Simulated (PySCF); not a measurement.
# C₆H₁₀N₂: magnetic properties

Aim: compute the magnetic properties of C₆H₁₀N₂ (`C=C/C(CC)=N\N=C`).

Programs: PySCF 2.14.0, with routines of our own; each step states its level. All values are computed. Atoms count from 0.

### 1 The system as given

18 atoms, charge 0, multiplicity 1; geometry from: GFN2-xTB.

### 2 Magnetic properties: GIAO PBE0/pcSseg-1

What the job is given:

```
{"job": {"kind": "mag", "xc": "PBE0", "basis": "pcSseg-1", "isotopologues": 2}, "charge": 0, "multiplicity": 1}
C     -1.616523    -1.527431     0.060317
C     -0.393712    -1.212730    -0.357070
C      0.226401     0.100103    -0.250225
C      1.707457     0.188293    -0.501537
C      2.492694    -0.440549     0.650165
N     -0.369169     1.185578     0.052885
N     -1.522819     1.468451     0.498682
C     -2.527798     1.991107    -0.060719
H     -2.259672    -0.808486     0.538320
H     -2.005875    -2.525776    -0.044220
H      0.230853    -1.971927    -0.810390
H      1.986045     1.237449    -0.602860
H      1.950184    -0.328970    -1.433029
H      2.259240     0.069595     1.581566
H      2.238886    -1.492484     0.761887
H      3.561736    -0.359728     0.467795
H     -2.629851     2.119475    -1.135347
H     -3.336834     2.314348     0.572123
```

Level: GIAO PBE0/pcSseg-1 magnetisability, rotational g tensor and spin-rotation constants, non-relativistic, gas phase.

Launch:

```console
$ OMP_NUM_THREADS=1 python excited_run.py task.json out
```

This one command runs all jobs of the session in turn.

The program printed:

```text
coarse grid: 14840 points
cycle   1  E = -343.5280929572  dE =  1.162e+00  |g| = 3.951e-01  |ddm| = 3.840e+00
cycle   2  E = -343.5272145662  dE =  8.784e-04  |g| = 4.048e-01  |ddm| = 6.811e-01
cycle   3  E = -343.5659542246  dE = -3.874e-02  |g| = 1.152e-01  |ddm| = 3.673e-01
cycle   4  E = -343.5686424646  dE = -2.688e-03  |g| = 5.263e-02  |ddm| = 1.480e-01
cycle   5  E = -343.5692347076  dE = -5.922e-04  |g| = 1.062e-02  |ddm| = 4.110e-02
cycle   6  E = -343.5692577888  dE = -2.308e-05  |g| = 4.240e-03  |ddm| = 1.162e-02
cycle   7  E = -343.5692619905  dE = -4.202e-06  |g| = 1.147e-03  |ddm| = 3.969e-03
final grid: 142952 points
cycle   8  E = -343.6149044483  dE = -4.300e-05  |g| = 8.412e-03  |ddm| = 3.487e-02
cycle   9  E = -343.6148958856  dE =  8.563e-06  |g| = 1.024e-02  |ddm| = 1.718e-02
cycle  10  E = -343.6149211940  dE = -2.531e-05  |g| = 2.844e-03  |ddm| = 1.068e-02
cycle  11  E = -343.6149231597  dE = -1.966e-06  |g| = 4.438e-04  |ddm| = 2.468e-03
cycle  12  E = -343.6149231936  dE = -3.387e-08  |g| = 2.116e-04  |ddm| = 5.331e-04
cycle  13  E = -343.6149232037  dE = -1.012e-08  |g| = 7.082e-05  |ddm| = 2.186e-04
cycle  14  E = -343.6149232048  dE = -1.118e-09  |g| = 1.578e-05  |ddm| = 6.715e-05
cycle  15  E = -343.6149232049  dE = -4.809e-11  |g| = 6.069e-06  |ddm| = 1.548e-05
converged SCF energy = -343.6149232049

Magnetisability tensor (1e-30 J/T^2)
    -1012.76      -48.66     -104.82
      -48.66    -1020.56      106.81
     -104.82      106.81    -1155.97
isotropic -1063.10   principal values   -1238.75  -1065.30   -885.24
isotropic susceptibility -64.021 1e-6 cm^3/mol

Inertial axes            a          b          c
rot. const./GHz      3.2589     1.3999     1.0693
chi total           -58.930    -63.078    -70.055
chi diamagnetic    -484.030   -996.719  -1262.941
chi paramagnetic    425.100    933.641   1192.886
quadrupole/D A        7.356     -2.080     -5.276
g nuclear            0.6056     0.6010     0.5938
g electronic        -0.6508    -0.6140    -0.5993
g total             -0.0452    -0.0131    -0.0055

Spin-rotation constants (kHz, H = +C I.J)
atom  isotope        aa         bb         cc
  5    14N        0.898      0.259      0.116
  6    14N        1.076      0.111      0.218
  8     1H        0.062     -0.087     -0.078
  9     1H       -0.352      0.147     -0.124
 10     1H        0.075     -0.067     -0.093
 11     1H       -0.324      0.052     -0.122
 12     1H       -0.253     -0.124     -0.013
 13     1H       -0.288     -0.133     -0.017
 14     1H       -0.323      0.017     -0.120
 15     1H       -0.016     -0.120     -0.115
 16     1H       -0.276     -0.153      0.081
 17     1H        0.116     -0.149     -0.051
  0    13C*       1.056      0.648      0.167
  1    13C*       1.094      0.615      0.198
  2    13C*       1.177      0.535      0.209
  3    13C*       0.538      0.226      0.199
  4    13C*       0.440      0.203      0.141
  7    13C*       1.087      0.236      0.361
* in the singly substituted isotopologue

Isotopologues: g along a, b, c
2H    at 8,9,10,11,12,1    -0.0374    -0.0109    -0.0048
13C   at 0                 -0.0440    -0.0130    -0.0055
```

Wall time 37 s (1 thread of Arm Neoverse V1, shared host); peak memory 0.81 GiB.

In short:

| quantity | value |
| --- | --- |
| magnetisability | -1063·10⁻³⁰ J/T² |
| molar susceptibility | -64.0·10⁻⁶ cm³/mol |
| rotational g (a, b, c) | -0.0452, -0.0131, -0.0055 |

### 3 Magnetic properties: GIAO B97-2/ANO-RCC-VDZP

Settings changed since step 2:

```diff
@@ -1,2 +1,2 @@
-{"job": {"kind": "mag", "xc": "PBE0", "basis": "pcSseg-1", "isotopologues": 2}, "charge": 0, "multiplicity": 1}
+{"job": {"kind": "mag", "xc": "B97-2", "basis": "ANO-RCC-VDZP", "scf": {"conv": 1e-06}}, "charge": 0, "multiplicity": 1}
 C     -1.616523    -1.527431     0.060317
```

With the program's defaults for keys left out, this is: GIAO B97-2/ANO-RCC-VDZP magnetisability, rotational g tensor and spin-rotation constants, non-relativistic, gas phase.

The program printed:

```text
final grid: 142952 points
cycle   1  E = -344.0011027876  dE =  1.114e+00  |g| = 4.020e-01  |ddm| = 5.968e+00
cycle   2  E = -343.9991572154  dE =  1.946e-03  |g| = 4.167e-01  |ddm| = 8.329e-01
cycle   3  E = -344.0432404428  dE = -4.408e-02  |g| = 1.010e-01  |ddm| = 4.957e-01
cycle   4  E = -344.0452713146  dE = -2.031e-03  |g| = 5.302e-02  |ddm| = 1.777e-01
cycle   5  E = -344.0458962963  dE = -6.250e-04  |g| = 1.190e-02  |ddm| = 5.973e-02
cycle   6  E = -344.0459269464  dE = -3.065e-05  |g| = 4.451e-03  |ddm| = 1.544e-02
cycle   7  E = -344.0459317227  dE = -4.776e-06  |g| = 1.158e-03  |ddm| = 5.148e-03
cycle   8  E = -344.0459320411  dE = -3.184e-07  |g| = 3.766e-04  |ddm| = 1.488e-03
converged SCF energy = -344.0459320411

Magnetisability tensor (1e-30 J/T^2)
     -991.42      -48.83     -107.71
      -48.83    -1001.24      105.79
     -107.71      105.79    -1134.20
isotropic -1042.29   principal values   -1218.36  -1045.29   -863.22
isotropic susceptibility -62.768 1e-6 cm^3/mol

Inertial axes            a          b          c
rot. const./GHz      3.2589     1.3999     1.0693
chi total           -57.657    -61.920    -68.727
chi diamagnetic    -482.419   -995.512  -1262.091
chi paramagnetic    424.763    933.592   1193.364
quadrupole/D A        6.696     -2.053     -4.643
g nuclear            0.6056     0.6010     0.5938
g electronic        -0.6503    -0.6140    -0.5995
g total             -0.0447    -0.0130    -0.0058

Spin-rotation constants (kHz, H = +C I.J)
atom  isotope        aa         bb         cc
  5    14N        0.865      0.250      0.111
  6    14N        1.028      0.105      0.212
  8     1H        0.059     -0.083     -0.077
  9     1H       -0.349      0.149     -0.124
 10     1H        0.081     -0.063     -0.092
 11     1H       -0.324      0.054     -0.123
 12     1H       -0.249     -0.124     -0.012
 13     1H       -0.288     -0.134     -0.016
 14     1H       -0.324      0.019     -0.120
 15     1H       -0.009     -0.119     -0.116
 16     1H       -0.266     -0.153      0.084
 17     1H        0.122     -0.152     -0.049
  0    13C*       1.007      0.612      0.158
  1    13C*       1.048      0.586      0.190
  2    13C*       1.147      0.515      0.203
  3    13C*       0.525      0.218      0.193
  4    13C*       0.426      0.197      0.137
  7    13C*       1.042      0.227      0.341
* in the singly substituted isotopologue
```

It took 58 s on 1 thread of Arm Neoverse V1, shared host; peak memory 0.79 GiB.

From this job:

| quantity | value |
| --- | --- |
| magnetisability | -1042·10⁻³⁰ J/T² |
| molar susceptibility | -62.8·10⁻⁶ cm³/mol |
| rotational g (a, b, c) | -0.0447, -0.0130, -0.0058 |

### 4 Magnetic properties: common gauge origin revPBE/6-31++G**

Settings changed since step 3:

```diff
@@ -1,2 +1,2 @@
-{"job": {"kind": "mag", "xc": "B97-2", "basis": "ANO-RCC-VDZP", "scf": {"conv": 1e-06}}, "charge": 0, "multiplicity": 1}
+{"job": {"kind": "mag", "xc": "revPBE", "basis": "6-31++G**", "gauge": [2, 0, 0], "scf": {"max_cycle": 57}}, "charge": 0, "multiplicity": 1}
 C     -1.616523    -1.527431     0.060317
```

Method: common gauge origin revPBE/6-31++G** magnetisability, rotational g tensor and spin-rotation constants, non-relativistic, gas phase.

The program printed:

```text
final grid: 142952 points
cycle   1  E = -343.9071943327  dE =  9.226e-01  |g| = 5.531e-01  |ddm| = 5.643e+00
cycle   2  E = -343.7816443479  dE =  1.255e-01  |g| = 8.697e-01  |ddm| = 6.287e+00
cycle   3  E = -343.9567178213  dE = -1.751e-01  |g| = 3.737e-01  |ddm| = 4.727e+00
cycle   4  E = -343.9946109817  dE = -3.789e-02  |g| = 6.021e-02  |ddm| = 1.037e+00
cycle   5  E = -343.9952709492  dE = -6.600e-04  |g| = 2.715e-02  |ddm| = 2.286e-01
cycle   6  E = -343.9954390178  dE = -1.681e-04  |g| = 1.371e-02  |ddm| = 1.164e-01
cycle   7  E = -343.9954911123  dE = -5.209e-05  |g| = 4.462e-03  |ddm| = 4.656e-02
cycle   8  E = -343.9954958736  dE = -4.761e-06  |g| = 1.659e-03  |ddm| = 1.807e-02
cycle   9  E = -343.9954965373  dE = -6.637e-07  |g| = 3.913e-04  |ddm| = 4.373e-03
cycle  10  E = -343.9954965765  dE = -3.920e-08  |g| = 1.141e-04  |ddm| = 1.519e-03
cycle  11  E = -343.9954965791  dE = -2.610e-09  |g| = 6.004e-05  |ddm| = 3.461e-04
cycle  12  E = -343.9954965798  dE = -7.122e-10  |g| = 2.148e-05  |ddm| = 1.999e-04
converged SCF energy = -343.9954965798

Magnetisability tensor (1e-30 J/T^2)
    -3177.01     -409.59      281.98
     -409.59    -9777.22     -267.79
      281.98     -267.79   -12311.70
isotropic -8421.98   principal values  -12345.91  -9778.02  -3141.99
isotropic susceptibility -507.183 1e-6 cm^3/mol

Inertial axes            a          b          c
rot. const./GHz      3.2589     1.3999     1.0693
chi total          -236.172   -546.044   -739.334
chi diamagnetic    -484.675   -998.058  -1264.643
chi paramagnetic    248.503    452.015    525.309
quadrupole/D A        6.365     -1.892     -4.473
g nuclear            0.6056     0.6010     0.5938
g electronic        -0.3805    -0.2973    -0.2639
g total              0.2251     0.3037     0.3298

Spin-rotation constants (kHz, H = +C I.J)
atom  isotope        aa         bb         cc
  5    14N        0.709      0.179      0.050
  6    14N        0.879      0.118      0.169
  8     1H       -0.400      0.459      0.061
  9     1H        1.530      0.127      0.377
 10     1H        0.591     -0.616     -0.330
 11     1H       -0.668     -0.257     -0.438
 12     1H       -0.331     -0.359     -0.265
 13     1H       -0.326     -0.332     -0.290
 14     1H       -0.287     -0.175     -0.251
 15     1H       -0.255     -0.153     -0.159
 16     1H       -0.416      0.281      0.371
 17     1H       -0.022      0.896      0.857
  0    13C*       0.993      0.559      0.161
  1    13C*       0.861      0.419      0.068
  2    13C*       0.825      0.289      0.001
  3    13C*       0.309      0.066      0.065
  4    13C*       0.283      0.091      0.050
  7    13C*       0.868      0.394      0.468
* in the singly substituted isotopologue
```

Run time: 35 s. Hardware: 1 thread of Arm Neoverse V1, shared host; peak memory 0.71 GiB.

The run ended normally, but its values are not to be used for the molecule: a common gauge origin replaces GIAOs, so the magnetic properties depend on where the origin lies.

### 5 The levels compared

| level | ξ (10⁻³⁰ J/T²) | g(a) | g(b) | gap (eV) | functions | time |
| --- | --- | --- | --- | --- | --- | --- |
| GIAO PBE0/pcSseg-1 | -1063 | -0.0452 | -0.0131 | 5.29 | 186 | 37 s |
| GIAO B97-2/ANO-RCC-VDZP | -1042 | -0.0447 | -0.0130 | 5.02 | 162 | 58 s |

### 6 Results

```
                                           quantity                               value
       magnetisability (step 2, GIAO PBE0/pcSseg-1)                    -1063·10⁻³⁰ J/T²
  molar susceptibility (step 2, GIAO PBE0/pcSseg-1)                  -64.0·10⁻⁶ cm³/mol
rotational g (a, b, c) (step 2, GIAO PBE0/pcSseg-1)           -0.0452, -0.0131, -0.0055
                    magnetisability over the levels           -1063 to -1042·10⁻³⁰ J/T²
                                               runs  0 failed, 1 ended on unsound input
```

**Reading.** The magnetisability spreads by 2.0 % over 2 levels, from GIAO PBE0/pcSseg-1 (37 s) to GIAO B97-2/ANO-RCC-VDZP (58 s); the runs took 37 s to 58 s. Two levels can agree by chance, so this spread shows no convergence. Vibrational averaging and real surroundings are missing from these values.
